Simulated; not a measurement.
# RbCu2Au2: one candidate of a structure search, part 3 of 4

The task: take a trial cell of RbCu2Au2 to zero force and stress.

DFT PBE+D3(BJ), scalar-relativistic, plane waves, PAW. Earlier steps stand in the parts before.

**4. Coarse relaxation, continued**

The end of the coarse run is made exact in the group found at a tolerance of 0.06 Å and reduced to its primitive cell.

input.yaml

```yaml
crystal:
  lattice:
    - [3.253478618, 0.0, 0.0]
    - [0.0, 3.253478618, 0.0]
    - [0.0, 0.0, 10.1412712494]
  atoms:
    - { symbol: Rb, position: [0.5, 0.5, 0.5] }
    - { symbol: Cu, position: [0.0, 0.0, 0.0] }
    - { symbol: Cu, position: [0.5, 0.5, 0.0] }
    - { symbol: Au, position: [0.0, 0.0, 0.2441753915] }
    - { symbol: Au, position: [0.0, 0.0, 0.7558246085] }
basis:
  ecutwfc: 420
kpoints:
  mp_grid: { grid: [6, 6, 2] }
hamiltonian:
  xc: pbe
  dispersion: d3bj
scf:
  occupations: { method: gaussian, width: 0.1 }
  lower_state_search: "off"
output:
  forces: true
  stress: true
  eigenvalues: true
relax:
  adjacent_minimum: "off"
  f_tol: 0.04
  max_steps: 70
  cell: { stress_tol: 0.4 }
```

The run is started by

```sh
dft run input.yaml --threads 1 --pin off --max-ram 2560MiB --backend cpu --events-out ev --progress --plain --runs-dir out
```

Standard output (excerpt; [...] marks lines left out):

```text
Warning: RAYON_NUM_THREADS=1 ignored (pool sized by the plan → 1); use --threads N
[...]
Pseudopotentials: kind: paw
Pseudopotential: Rb, paw, valence charge 9, recommended cutoff 420 eV (normal), Rb.paw
Pseudopotential: Cu, paw, valence charge 19, recommended cutoff 420 eV (normal), Cu.paw
Pseudopotential: Au, paw, valence charge 19, recommended cutoff 420 eV (normal), Au.paw
Functional definition: PBE
[...]
Crystal: 5 atoms, lattice volume = 107.347 Å³
[...]
  cell:  # Å, volume = 106.9962 Å³
    - [3.253636318804369, 0.0, 0.0]
    - [0.0, 3.253636318804369, 0.0]
    - [0.0, 0.0, 10.107183685558468]
  atoms:
    - { symbol: Rb, position: [0.5, 0.5, 0.49999999999999994] }
    - { symbol: Cu, position: [-3.51476385353617e-36, 9.249378561937291e-38, 0.0] }
    - { symbol: Cu, position: [0.5, 0.5, 0.0] }
    - { symbol: Au, position: [-1.2024192130518478e-36, 9.249378561937291e-38, 0.2458308925325238] }
    - { symbol: Au, position: [-1.2024192130518478e-36, -3.6997514247749165e-37, 0.7541691074674761] }
```

It took 41 s on 1 thread of Arm Neoverse N1, shared host; peak memory 0.43 GiB.

Relaxation path:

```csv
step,energy from step 1 (eV/cell),largest force component (eV/Å),pressure (GPa),volume (Å³)
1,0.0000,0.0912,-0.04,107.35
2,-0.0015,0.0035,0.03,107.00
3,-0.0014,0.0034,0.03,107.00
```

Step 1 is the start. Step 3 repeats the geometry before it on a plane-wave basis chosen anew for that cell, so its energy need not be comparable with the rows above.

|  | before | after | change |
| --- | --- | --- | --- |
| a (Å) | 3.253 | 3.254 | 0.0 % |
| b (Å) | 3.253 | 3.254 | 0.0 % |
| c (Å) | 10.141 | 10.107 | -0.3 % |
| volume (Å³/atom) | 21.47 | 21.40 | -0.3 % |
| shortest distance (Å) | 2.301 | 2.301 | 0.0 % |
| space group (0.01 Å) | P4/mmm | P4/mmm | same |

The run keeps the 16 symmetry operations of the start, so it could not have lowered the symmetry.

(Part 3 of 4 ends here.)
